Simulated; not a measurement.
# P7Ru: from a guess to a relaxed structure

Where does this trial cell of P7Ru go when cell and atoms are let free?

Program: an electronic-structure code. Level of theory: DFT PBE, scalar-relativistic, plane waves, PAW. These are calculated values, not measurements.

### 1 The structure to begin with

It takes space group P4/mmm (No. 123, tetragonal). Conventional cell: a = 4.083 Å, b = 4.083 Å, c = 8.816 Å, α = 90.00°, β = 90.00°, γ = 90.00°. P (site symmetry mmm) has 2 P at 2.04 Å and 2 Ru at 2.04 Å in its first shell of neighbours. P (site symmetry 4mm) is surrounded by 1 P at 2.00 Å. P (site symmetry 4/mmm) has 2 P at 2.00 Å in its first shell of neighbours. P (site symmetry 4/mmm) has 4 P at 2.04 Å in its first shell of neighbours. Around P (site symmetry 4/mmm) lie 4 P at 2.89 Å. Ru (site symmetry 4/mmm) is surrounded by 4 P at 2.04 Å.

Structure file:

```cif
data_structure
_symmetry_space_group_name_H-M 'P 1'
_symmetry_Int_Tables_number 1
_cell_length_a 4.0826
_cell_length_b 4.0826
_cell_length_c 8.8155
_cell_angle_alpha 90.000
_cell_angle_beta 90.000
_cell_angle_gamma 90.000
_cell_volume 146.93
loop_
_atom_site_label
_atom_site_type_symbol
_atom_site_fract_x
_atom_site_fract_y
_atom_site_fract_z
_atom_site_occupancy
P1 P 0.00000 0.50000 0.50000 1
P2 P 0.50000 0.00000 0.50000 1
P3 P 0.00000 0.00000 0.22705 1
P4 P 0.00000 0.00000 0.77295 1
P5 P 0.00000 0.00000 0.00000 1
P6 P 0.00000 0.00000 0.50000 1
P7 P 0.50000 0.50000 0.00000 1
Ru1 Ru 0.50000 0.50000 0.50000 1
```

Recipe of the guess: random cell by space group and Wyckoff sites (P4/mmm, No. 123). Its size is a rough estimate.

### 2 Probe: one point on a coarse mesh

Contents of input.yaml:

```yaml
crystal:
  lattice:
    - [4.0825689, 0.0, 0.0]
    - [0.0, 4.0825689, 0.0]
    - [0.0, 0.0, 8.81552499]
  atoms:
    - { symbol: P, position: [0.0, 0.5, 0.5] }
    - { symbol: P, position: [0.5, 0.0, 0.5] }
    - { symbol: P, position: [0.0, 0.0, 0.22704905] }
    - { symbol: P, position: [0.0, 0.0, 0.77295095] }
    - { symbol: P, position: [0.0, 0.0, 0.0] }
    - { symbol: P, position: [0.0, 0.0, 0.5] }
    - { symbol: P, position: [0.5, 0.5, 0.0] }
    - { symbol: Ru, position: [0.5, 0.5, 0.5] }
basis:
  ecutwfc: 420
kpoints:
  mp_grid: { grid: [4, 4, 2] }
hamiltonian:
  xc: pbe
scf:
  occupations: { method: gaussian, width: 0.1 }
  lower_state_search: "off"
output:
  forces: true
  stress: true
  eigenvalues: true
```

Command:

```console
$ dft run input.yaml --threads 1 --pin off --max-ram 2560MiB --backend cpu --events-out ev --progress --plain --runs-dir out
```

Output (excerpt; [...] marks lines left out):

```text
Warning: RAYON_NUM_THREADS=1 ignored (pool sized by the plan → 1); use --threads N
[...]
Pseudopotentials: kind: paw
Pseudopotential: P, paw, valence charge 5, recommended cutoff 420 eV (normal), P.paw
Pseudopotential: Ru, paw, valence charge 16, recommended cutoff 420 eV (normal), Ru.paw
Functional definition: PBE
[...]
Crystal: 8 atoms, lattice volume = 146.932 Å³
Basis set: ecut = 420 eV, 2901 PW (Γ), exchange–correlation on 60×60×120 points (8 copies of the dense FFT grid, shifted against one another)
Bands: 34, of which v1, the nominal top of the filled ones, is band 26 counted from 1 (25 counted from 0)
Symmetry: 16 space group operations
Space group: P4/mmm (ITA 123), of the structure as read, at distance tolerance 5.3e-5 Å
[...]
Entropy (-TS):   -0.040988 eV (-5.124 meV/atom)
Fermi energy:    8.386062 eV
[...]
--- Forces (eV/Å), atoms counted from 1 ---
  atom   1  P      0.00000000    -0.00000000     0.00000000
  atom   2  P     -0.00000000    -0.00000000     0.00000000
  atom   3  P      0.00000000     0.00000000     1.18502631
  atom   4  P      0.00000000     0.00000000    -1.18502631
  atom   5  P      0.00000000    -0.00000000     0.00000000
  atom   6  P     -0.00000000    -0.00000000     0.00000000
  atom   7  P      0.00000000     0.00000000     0.00000000
  atom   8  Ru     0.00000000     0.00000000     0.00000000
[...]
--- Stress (GPa, compression-positive) ---
       40.864958       0.000000       0.000000
        0.000000      40.864958       0.000000
        0.000000       0.000000       8.067791
  P = ⅓ Tr σ = 29.9326 GPa (299.326 kbar)
--- Band table (eV; the first three rows and the last of 12) ---
[...]
```

It took 2.1 s on 1 thread of Intel Xeon 6975P-C (Granite Rapids), shared host; peak memory 0.5 GiB.

From the probe: pressure 29.9 GPa, largest force 1.19 eV/Å, gap on this mesh none (metal). A cheap, loose relaxation comes first.

### 3 A loose first relaxation

Changes to input.yaml since step 2:

```diff
@@ -27 +27,6 @@
   eigenvalues: true
+relax:
+  adjacent_minimum: "off"
+  f_tol: 0.04
+  max_steps: 70
+  cell: { stress_tol: 0.4 }
```

Command:

```console
$ dft run input.yaml --threads 1 --pin off --max-ram 2560MiB --backend cpu --events-out ev --progress --plain --runs-dir out
```

Output:

```text
Warning: RAYON_NUM_THREADS=1 ignored (pool sized by the plan → 1); use --threads N
Engine: dft, x86_64-unknown-linux-gnu
[... 4 set-up lines as earlier in the session ...]
  parameter kappa = 0.804
  parameter beta = 0.06672455060314922
  exchange = pbe_x(kappa = kappa, mu = beta*pi^2/3)
  correlation = pbe_c(beta = beta)
Crystal: 8 atoms, lattice volume = 146.932 Å³
Basis set: ecut = 420 eV, 2901 PW (Γ), exchange–correlation on 60×60×120 points (8 copies of the dense FFT grid, shifted against one another)
Bands: 34, of which v1, the nominal top of the filled ones, is band 26 counted from 1 (25 counted from 0)
[... 2 set-up lines as earlier in the session ...]
k-points: 12 of 32
Non-local potential: P, projectors of the file, l = 0: 2, l = 1: 2, l = 2: 2
Non-local potential: Ru, projectors of the file, l = 0: 3, l = 1: 2, l = 2: 2, l = 3: 1
PAW form: soft (Blöchl's): semilocal exchange-correlation on the pseudo side does not see the compensation charge
PAW one-centre angular grid: P, 110 points (default); XC on 64 Gauss nodes
PAW one-centre angular grid: Ru, 590 points (default); XC on 64 Gauss nodes
Initial density: superposition of atomic densities (neutral atoms: chi_scale 0, normalization atom), corrected by the library's trained network
Initial wavefunctions: pseudopotential atomic-orbital guess
Functional: x = pbe(κ = 0.804, μ = 0.2195149727645171), c = pbe(β = 0.06672455060314922)
SCF iter   1: F=—  HF=-11155.872762 eV  |F-HF|=—  |Δ(HF+E_count)|=         —  Δρ=1.17e-2  dr2=8.04e-1  ethr=1.77e-3  ⟨swp⟩=11.0  Hψ=2570  notcnv=0
preconditioner: auto → Kerker (q_TF=auto, 2.287 Å⁻¹)  [metal: Δε(μ)=0.032 eV  Ē_g=7.932 eV  σ=0.100 eV  W_gap=0.17  n_scr=30 (ndim 8)  ℏωp=20.1 eV  f_vac=0.000  D(μ)=6.39/eV (n_scr^D=54)]
SCF iter   2: F=—  HF=-11155.833514 eV  |F-HF|=—  |Δ(HF+E_count)|=   3.92e-2  Δρ=5.70e-3  dr2=1.86e-1  ethr=1.58e-3  ⟨swp⟩=1.1  Hψ=508  notcnv=0
SCF iter   3: F=—  HF=-11155.821433 eV  |F-HF|=—  |Δ(HF+E_count)|=   1.21e-2  Δρ=1.44e-3  dr2=2.84e-3  ethr=3.65e-4  ⟨swp⟩=1.1  Hψ=397  notcnv=0
SCF iter   4: F=—  HF=-11155.821642 eV  |F-HF|=—  |Δ(HF+E_count)|=   2.09e-4  Δρ=4.55e-4  dr2=5.10e-4  ethr=5.56e-6  ⟨swp⟩=2.8  Hψ=782  notcnv=0
SCF iter   5: F=—  HF=-11155.821675 eV  |F-HF|=—  |Δ(HF+E_count)|=   3.30e-5  Δρ=1.31e-4  dr2=4.74e-5  ethr=1.00e-6  ⟨swp⟩=1.4  Hψ=395  notcnv=0
SCF iter   6: F=—  HF=-11155.821715 eV  |F-HF|=—  |Δ(HF+E_count)|=   3.98e-5  Δρ=4.38e-5  dr2=6.94e-6  ethr=9.29e-8  ⟨swp⟩=2.2  Hψ=604  notcnv=0
SCF iter   7: F=—  HF=-11155.821716 eV  |F-HF|=—  |Δ(HF+E_count)|=   1.24e-6  Δρ=1.67e-5  dr2=4.56e-7  ethr=1.36e-8  ⟨swp⟩=2.3  Hψ=585  notcnv=0
SCF iter   8: F=-11155.821716 eV  HF=-11155.821716 eV  |F-HF|=9.90e-10  |Δ(HF+E_count)|=   6.68e-8  Δρ=3.76e-6  dr2=3.25e-8  ethr=1.96e-10  ⟨swp⟩=12.8  Hψ=2195  notcnv=0
SCF 1 converged in 8 iterations: F = -11155.821716 eV  dr2 = 3.25e-8
relax step   1: F+E_penalty+E_count = -11155.82171608 eV  Δ(F+E_penalty+E_count) = +0.000e0 eV  max|allowed force component| = 1.185e0 eV/Å  Δτ_max = 0.0000 Å  P = +29.933 GPa  Ω = 146.932 Å³  (8 SCF iters, dr2 threshold 1.00e-7 eV, accepted)
Crystal: 8 atoms, lattice volume = 163.073 Å³
Basis set: ecut = 420 eV, 3173 PW (Γ), exchange–correlation on 60×60×120 points (8 copies of the dense FFT grid, shifted against one another)
Initial density: handed on by an earlier stage of this run
Initial wavefunctions: those handed on with the density
SCF iter   1: F=—  HF=-11158.649592 eV  |F-HF|=—  |Δ(HF+E_count)|=         —  Δρ=1.50e-2  dr2=2.11e0  ethr=3.10e-3  ⟨swp⟩=11.0  Hψ=2042  notcnv=0
preconditioner: auto → Kerker (q_TF=auto, 2.248 Å⁻¹)  [metal: Δε(μ)=0.015 eV  Ē_g=7.277 eV  σ=0.100 eV  W_gap=0.09  n_scr=38 (ndim 8)  ℏωp=19.1 eV  f_vac=0.000  D(μ)=9.97/eV (n_scr^D=100)]
SCF iter   2: F=—  HF=-11158.569165 eV  |F-HF|=—  |Δ(HF+E_count)|=   8.04e-2  Δρ=7.71e-3  dr2=5.40e-1  ethr=3.10e-3  ⟨swp⟩=1.0  Hψ=504  notcnv=0
SCF iter   3: F=—  HF=-11158.534012 eV  |F-HF|=—  |Δ(HF+E_count)|=   3.52e-2  Δρ=1.65e-3  dr2=3.34e-2  ethr=1.06e-3  ⟨swp⟩=1.2  Hψ=401  notcnv=0  defer=2
SCF iter   4: F=—  HF=-11158.532626 eV  |F-HF|=—  |Δ(HF+E_count)|=   1.39e-3  Δρ=6.29e-4  dr2=1.34e-3  ethr=6.55e-5  ⟨swp⟩=1.9  Hψ=512  notcnv=0  defer=2
SCF iter   5: F=—  HF=-11158.532841 eV  |F-HF|=—  |Δ(HF+E_count)|=   2.15e-4  Δρ=1.69e-4  dr2=6.58e-5  ethr=2.62e-6  ⟨swp⟩=2.3  Hψ=647  notcnv=0  defer=2
SCF iter   6: F=—  HF=-11158.532867 eV  |F-HF|=—  |Δ(HF+E_count)|=   2.61e-5  Δρ=6.82e-5  dr2=2.19e-5  ethr=1.29e-7  ⟨swp⟩=2.2  Hψ=678  notcnv=0  defer=6
SCF iter   7: F=—  HF=-11158.532872 eV  |F-HF|=—  |Δ(HF+E_count)|=   4.86e-6  Δρ=2.00e-5  dr2=1.80e-6  ethr=4.29e-8  ⟨swp⟩=2.3  Hψ=540  notcnv=0  defer=6
SCF iter   8: F=-11158.532872 eV  HF=-11158.532872 eV  |F-HF|=3.61e-9  |Δ(HF+E_count)|=   4.50e-7  Δρ=5.07e-6  dr2=5.13e-8  ethr=1.57e-9  ⟨swp⟩=11.9  Hψ=2035  notcnv=0
SCF 2 converged in 8 iterations: F = -11158.532872 eV  dr2 = 5.13e-8
relax step   2: F+E_penalty+E_count = -11158.53287208 eV  Δ(F+E_penalty+E_count) = -2.711e0 eV  max|allowed force component| = 5.115e-1 eV/Å  Δτ_max = 0.0226 Å  P = +13.028 GPa  Ω = 163.073 Å³  energy of the carried Pulay correction = -3.211e-3 eV  (8 SCF iters, dr2 threshold 8.00e-7 eV, accepted)
Crystal: 8 atoms, lattice volume = 177.457 Å³
Basis set: ecut = 420 eV, 3493 PW (Γ), exchange–correlation on 60×60×120 points (8 copies of the dense FFT grid, shifted against one another)
iter 1 solved again at ethr=2.16e-3 eV; its pass at ethr=3.10e-3 eV (dr2=1.10e0 eV) is discarded
SCF iter   1: F=—  HF=-11159.584715 eV  |F-HF|=—  |Δ(HF+E_count)|=         —  Δρ=1.08e-2  dr2=1.09e0  ethr=2.16e-3  ⟨swp⟩=1.2  Hψ=2485  notcnv=0
preconditioner: auto → Kerker (q_TF=auto, 2.216 Å⁻¹)  [metal: Δε(μ)=0.006 eV  Ē_g=6.854 eV  σ=0.100 eV  W_gap=0.03  n_scr=38 (ndim 8)  ℏωp=18.3 eV  f_vac=0.000  D(μ)=11.42/eV (n_scr^D=116)]
SCF iter   2: F=—  HF=-11159.542345 eV  |F-HF|=—  |Δ(HF+E_count)|=   4.24e-2  Δρ=5.10e-3  dr2=2.71e-1  ethr=2.14e-3  ⟨swp⟩=1.3  Hψ=412  notcnv=0
SCF iter   3: F=—  HF=-11159.522363 eV  |F-HF|=—  |Δ(HF+E_count)|=   2.00e-2  Δρ=1.17e-3  dr2=1.55e-2  ethr=5.32e-4  ⟨swp⟩=1.9  Hψ=486  notcnv=0
SCF iter   4: F=—  HF=-11159.520896 eV  |F-HF|=—  |Δ(HF+E_count)|=   1.47e-3  Δρ=4.02e-4  dr2=5.34e-4  ethr=3.04e-5  ⟨swp⟩=1.9  Hψ=570  notcnv=0
SCF iter   5: F=—  HF=-11159.520893 eV  |F-HF|=—  |Δ(HF+E_count)|=   3.20e-6  Δρ=1.96e-4  dr2=1.02e-4  ethr=1.05e-6  ⟨swp⟩=2.2  Hψ=718  notcnv=0  defer=1
SCF iter   6: F=—  HF=-11159.520910 eV  |F-HF|=—  |Δ(HF+E_count)|=   1.63e-5  Δρ=5.68e-5  dr2=1.13e-5  ethr=2.00e-7  ⟨swp⟩=2.4  Hψ=559  notcnv=0  defer=1
SCF iter   7: F=—  HF=-11159.520914 eV  |F-HF|=—  |Δ(HF+E_count)|=   4.97e-6  Δρ=1.68e-5  dr2=9.61e-7  ethr=2.21e-8  ⟨swp⟩=2.1  Hψ=591  notcnv=0  defer=1
SCF iter   8: F=-11159.520915 eV  HF=-11159.520915 eV  |F-HF|=1.18e-8  |Δ(HF+E_count)|=   3.07e-7  Δρ=3.53e-6  dr2=3.12e-8  ethr=1.57e-9  ⟨swp⟩=9.1  Hψ=1966  notcnv=0
SCF 3 converged in 8 iterations: F = -11159.520915 eV  dr2 = 3.12e-8
relax step   3: F+E_penalty+E_count = -11159.52091480 eV  Δ(F+E_penalty+E_count) = -9.880e-1 eV  max|allowed force component| = 2.968e-1 eV/Å  Δτ_max = 0.0202 Å  P = +3.491 GPa  Ω = 177.457 Å³  energy of the carried Pulay correction = -5.804e-3 eV  (8 SCF iters, dr2 threshold 8.00e-7 eV, accepted)
[... 12 lines left out ...]
relax step   4: F+E_penalty+E_count = -11159.61851781 eV  Δ(F+E_penalty+E_count) = -9.760e-2 eV  max|allowed force component| = 1.174e-1 eV/Å  Δτ_max = 0.0654 Å  P = +1.432 GPa  Ω = 179.888 Å³  energy of the carried Pulay correction = -6.221e-3 eV  (7 SCF iters, dr2 threshold 8.00e-7 eV, accepted)
[... 11 lines left out ...]
relax step   5: F+E_penalty+E_count = -11159.64044776 eV  Δ(F+E_penalty+E_count) = -2.193e-2 eV  max|allowed force component| = 1.789e-1 eV/Å  Δτ_max = 0.0167 Å  P = -0.043 GPa  Ω = 183.652 Å³  energy of the carried Pulay correction = -6.853e-3 eV  (6 SCF iters, dr2 threshold 8.00e-7 eV, accepted)
[... 12 lines left out ...]
relax step   6: F+E_penalty+E_count = -11159.64439248 eV  Δ(F+E_penalty+E_count) = -3.945e-3 eV  max|allowed force component| = 1.897e-2 eV/Å  Δτ_max = 0.0090 Å  P = +0.020 GPa  Ω = 183.663 Å³  energy of the carried Pulay correction = -6.855e-3 eV  (6 SCF iters, dr2 threshold 8.00e-7 eV, accepted)
[... 11 lines left out ...]
relax step   7: F+E_penalty+E_count = -11159.69153003 eV  Δ(F+E_penalty+E_count) = -4.714e-2 eV  max|allowed force component| = 1.927e-2 eV/Å  Δτ_max = 0.0000 Å  P = +0.428 GPa  Ω = 183.663 Å³  stress off target by 5.97e-1 GPa  SCF on the basis re-selected at this cell (its energy is not comparable with the rows above)  (6 SCF iters)
[... 13 lines left out ...]
relax step   8: F+E_penalty+E_count = -11159.69333962 eV  Δ(F+E_penalty+E_count) = -1.810e-3 eV  max|allowed force component| = 4.798e-3 eV/Å  Δτ_max = 0.0013 Å  P = +0.046 GPa  Ω = 184.685 Å³  energy of the carried Pulay correction = -1.603e-4 eV  (6 SCF iters, dr2 threshold 8.00e-7 eV, accepted)
iter 1 solved again at ethr=4.51e-7 eV; its pass at ethr=3.10e-3 eV (dr2=2.30e-4 eV) is discarded
SCF iter   1: F=—  HF=-11159.693498 eV  |F-HF|=—  |Δ(HF+E_count)|=         —  Δρ=9.67e-6  dr2=6.14e-8  ethr=4.51e-7  ⟨swp⟩=4.2  Hψ=3673  notcnv=0
eigensolver tolerance schedule: the retry pair's looser diagonalisation over-reported the residual by 3749.90 of it (diagonalisation noise at 1.20 of the residual, at the tolerance the schedule requests for it); recorded, not acted on — ethr = c·dr2/N_el stays at c = 1.0e-1
preconditioner: auto → Kerker (q_TF=auto, 2.202 Å⁻¹)  [metal: Δε(μ)=0.020 eV  Ē_g=6.710 eV  σ=0.100 eV  W_gap=0.11  n_scr=38 (ndim 8)  ℏωp=17.9 eV  f_vac=0.000  D(μ)=10.28/eV (n_scr^D=116)]
SCF iter   2: F=—  HF=-11159.693529 eV  |F-HF|=—  |Δ(HF+E_count)|=   3.08e-5  Δρ=5.27e-6  dr2=2.41e-8  ethr=1.20e-10  ⟨swp⟩=3.7  Hψ=1093  notcnv=0
SCF iter   3: F=—  HF=-11159.693529 eV  |F-HF|=—  |Δ(HF+E_count)|=   2.71e-7  Δρ=1.11e-6  dr2=5.23e-9  ethr=4.73e-11  ⟨swp⟩=2.3  Hψ=629  notcnv=0
iter 4 did not close the SCF: its close was put off for the readings that it lacked (scf_convergence_deferred on its scf_iter line)
SCF iter   4: F=-11159.693529 eV  HF=-11159.693529 eV  |F-HF|=2.20e-9  |Δ(HF+E_count)|=  3.53e-10  Δρ=7.44e-7  dr2=1.28e-9  ethr=1.02e-11  ⟨swp⟩=2.0  Hψ=547  notcnv=0
iter 5 did not close the SCF: its close was put off for the readings that it lacked (scf_convergence_deferred on its scf_iter line)
SCF iter   5: F=-11159.693529 eV  HF=-11159.693529 eV  |F-HF|=5.46e-12  |Δ(HF+E_count)|=   2.64e-9  Δρ=1.93e-7  dr2=4.85e-11  ethr=2.52e-12  ⟨swp⟩=2.0  Hψ=667  notcnv=0
SCF iter   6: F=-11159.693529 eV  HF=-11159.693529 eV  |F-HF|=1.27e-11  |Δ(HF+E_count)|=  1.27e-11  Δρ=5.80e-8  dr2=1.13e-11  ethr=1.00e-12  ⟨swp⟩=5.0  Hψ=1584  notcnv=0
SCF 9 converged in 6 iterations: F = -11159.693529 eV  dr2 = 1.13e-11
relax step   9: F+E_penalty+E_count = -11159.69352915 eV  Δ(F+E_penalty+E_count) = -1.895e-4 eV  max|allowed force component| = 4.806e-3 eV/Å  Δτ_max = 0.0000 Å  P = +0.045 GPa  Ω = 184.685 Å³  stress off target by 5.62e-2 GPa  SCF on the basis re-selected at this cell (its energy is not comparable with the rows above)  (6 SCF iters)
basis re-selected at this cell: Δ(F+E_penalty+E_count) = -1.895e-4 eV, ΔP = -0.001 GPa vs the last step (what re-selecting the basis moved, of the pressure what is left beyond the Pulay correction that the steps carried, after the strain that the cell walked since its last selection, with what the two solves' SCF thresholds leave and, on support functions, any second-order correction that the steps lacked; it is no measure of the basis error at this ecutwfc). This SCF's stress stands 5.62e-2 GPa from its target on what of the cell is left free (relax.cell.stress_tol is 4.00e-1 GPa) and its largest allowed force component is 4.81e-3 eV/Å (relax.f_tol is 4.00e-2 eV/Å): within both
SCF converged after 6 iterations
Free energy (F): -11159.693529 eV
Harris-Foulkes:  -11159.693529 eV  (|F-HF|=1.27e-11)
Internal energy: -11159.642126 eV  (E = F + TS)
E sigma→0 (E₀):  -11159.667828 eV
Entropy (-TS):   -0.051403 eV (-6.425 meV/atom)
Fermi energy:    5.501266 eV
--- Per-component energies (eV) ---
  E_band       = -334.555171
  E_kinetic    = 998.296416
  E_local      = -4405.730416  (includes V_loc(G=0)·N_el)
  E_nonlocal   = 581.664817
  E_hartree    = 1709.739297
  E_xc         = -611.688366
  E_vxc        = -652.345026  (∫ρ·V_xc dr)
  E_paw        = -7446.930670  (= ΣΔE_a)
  E_vpaw       = -275.919205  (= ΣTr[D̂ρ^β])
  E_aug_tail   = -0.000159  (compensation charges beyond the density's cutoff)
  E_ewald      = -1984.993046
  E_smearing   = -0.051403  (= −TS)
  E_closure    = 0.000000  (closes the sum)
  Σ components = -11159.693529   (vs F -11159.693529, Δ=0.00e0)
--- Forces (eV/Å), atoms counted from 1 ---
  atom   1  P     -0.00000000    -0.00000000     0.00000000
  atom   2  P     -0.00000000    -0.00000000     0.00000000
  atom   3  P     -0.00000000     0.00000000    -0.00480620
  atom   4  P      0.00000000     0.00000000     0.00480620
  atom   5  P      0.00000000     0.00000000     0.00000000
  atom   6  P     -0.00000000    -0.00000000     0.00000000
  atom   7  P      0.00000000     0.00000000    -0.00000000
  atom   8  Ru    -0.00000000    -0.00000000    -0.00000000
  max |Σ_I F_I| component: 8.67e-19 eV/Å
--- Stress (GPa, compression-positive) ---
        0.056237      -0.000000      -0.000000
       -0.000000       0.056237       0.000000
       -0.000000       0.000000       0.021675
  P = ⅓ Tr σ = 0.0447 GPa (0.447 kbar)
--- Band table (eV; the first three rows and the last of 12) ---
  k-point 0: bands = ["-66.4542", "-36.6427", "-36.6427", "-36.3066", "-9.4806", "-7.0535", "-5.4921", "-4.5645", "-3.3208", "-2.1794", "-1.4134", "-1.4134", "-1.0786", "0.1938", "2.6351", "2.6351", "3.0204", "3.7218", "3.7218", "4.4012", "4.8617", "5.0041", "5.0041", "5.1383", "5.1879", "5.1879", "5.3683", "5.5343", "6.1957", "6.1957", "7.3655", "7.5548", "7.9509", "7.9509"]
  k-point 1: bands = ["-66.4542", "-36.6427", "-36.6427", "-36.3066", "-9.4607", "-7.2729", "-4.7517", "-4.5644", "-3.6708", "-2.8213", "-1.4597", "-1.4108", "-1.4108", "2.4825", "2.4825", "2.6775", "2.9817", "3.0204", "4.0351", "4.0351", "4.5866", "5.1309", "5.1560", "5.1560", "5.2426", "5.2426", "5.2905", "5.4928", "5.5353", "5.8355", "5.8355", "7.4794", "7.4794", "10.0758"]
  k-point 2: bands = ["-66.4541", "-36.6448", "-36.6427", "-36.3066", "-9.1670", "-6.9467", "-5.4384", "-5.3049", "-3.4659", "-2.8210", "-1.5028", "-1.0089", "-0.6765", "1.3482", "2.7062", "2.7779", "2.8647", "3.1270", "3.2319", "3.5097", "3.8981", "4.7937", "4.8611", "5.1061", "5.1181", "5.5527", "5.7529", "6.1547", "6.4227", "6.9920", "7.2977", "7.3449", "7.6311", "7.9230"]
  k-point 11: bands = ["-66.4539", "-36.6468", "-36.6468", "-36.3065", "-8.0046", "-6.9946", "-5.5881", "-5.5881", "-4.2629", "-3.3737", "-2.9216", "-0.3568", "0.8199", "1.1797", "1.1797", "1.9960", "2.3306", "2.3306", "3.6969", "4.1651", "4.3012", "4.3012", "4.6815", "4.9127", "5.6939", "5.6939", "5.7144", "6.3552", "6.3552", "7.4284", "7.4284", "8.5313", "8.9035", "8.9035"]
--- Relaxed structure (7 steps of the walk, 7 accepted, 2 SCFs on fresh bases) ---
  F+E_penalty+E_count = -11159.69352915 eV   max|allowed force component| = 4.806e-3 eV/Å   (the final SCF, on the basis selected at the relaxed cell)
  cell:  # Å, volume = 184.6846 Å³
    - [4.563427863738422, 2.905607030420452e-33, 0.0]
    - [2.905607030420452e-33, 4.563427863738422, 0.0]
    - [0.0, 0.0, 8.868460731510856]
  atoms:
    - { symbol: P, position: [-1.172825555792684e-34, 0.49999999999999994, 0.5000000000000001] }
    - { symbol: P, position: [0.49999999999999994, -5.5037832958479485e-36, 0.5000000000000001] }
    - { symbol: P, position: [3.0874741449843965e-35, 3.3529456699005225e-36, 0.23624412520478638] }
    - { symbol: P, position: [2.8110612773927695e-35, 3.3529456699005225e-36, 0.7637558747952137] }
    - { symbol: P, position: [1.2172243726495883e-34, -2.543862172054196e-36, 0.0] }
    - { symbol: P, position: [-1.4996837717197826e-34, -1.433747785596363e-35, 0.5000000000000001] }
    - { symbol: P, position: [0.49999999999999994, 0.49999999999999994, 0.0] }
    - { symbol: Ru, position: [0.49999999999999994, 0.49999999999999994, 0.5000000000000001] }
```

Wall time 24 s (1 thread of Intel Xeon 6975P-C (Granite Rapids), shared host); peak memory 0.53 GiB.

The steps of the relaxation:

| step | energy from step 1 (eV/cell) | largest force component (eV/Å) | pressure (GPa) | volume (Å³) |
| --- | --- | --- | --- | --- |
| 1 | 0.0000 | 1.1850 | 29.93 | 146.93 |
| 2 | -2.7112 | 0.5115 | 13.03 | 163.07 |
| 3 | -3.6992 | 0.2968 | 3.49 | 177.46 |
| 4 | -3.7968 | 0.1174 | 1.43 | 179.89 |
| 5 | -3.8187 | 0.1789 | -0.04 | 183.65 |
| 6 | -3.8227 | 0.0190 | 0.02 | 183.66 |
| 7 | -3.8698 | 0.0193 | 0.43 | 183.66 |
| 8 | -3.8716 | 0.0048 | 0.05 | 184.68 |
| 9 | -3.8718 | 0.0048 | 0.04 | 184.68 |

Step 1 is the start. Steps 7, 9 each repeat the geometry before them on a plane-wave basis chosen anew, so the energy can jump there without any move.

|  | before | after | change |
| --- | --- | --- | --- |
| a (Å) | 4.083 | 4.563 | +11.8 % |
| b (Å) | 4.083 | 4.563 | +11.8 % |
| c (Å) | 8.816 | 8.868 | +0.6 % |
| volume (Å³/atom) | 18.37 | 23.09 | +25.7 % |
| shortest distance (Å) | 2.002 | 2.095 | +4.7 % |
| space group (0.01 Å) | P4/mmm | P4/mmm | same |

Forces and stress were held to the start's 16 operations: a distortion of lower symmetry was not tested.

(Part 1 of 3 ends here.)
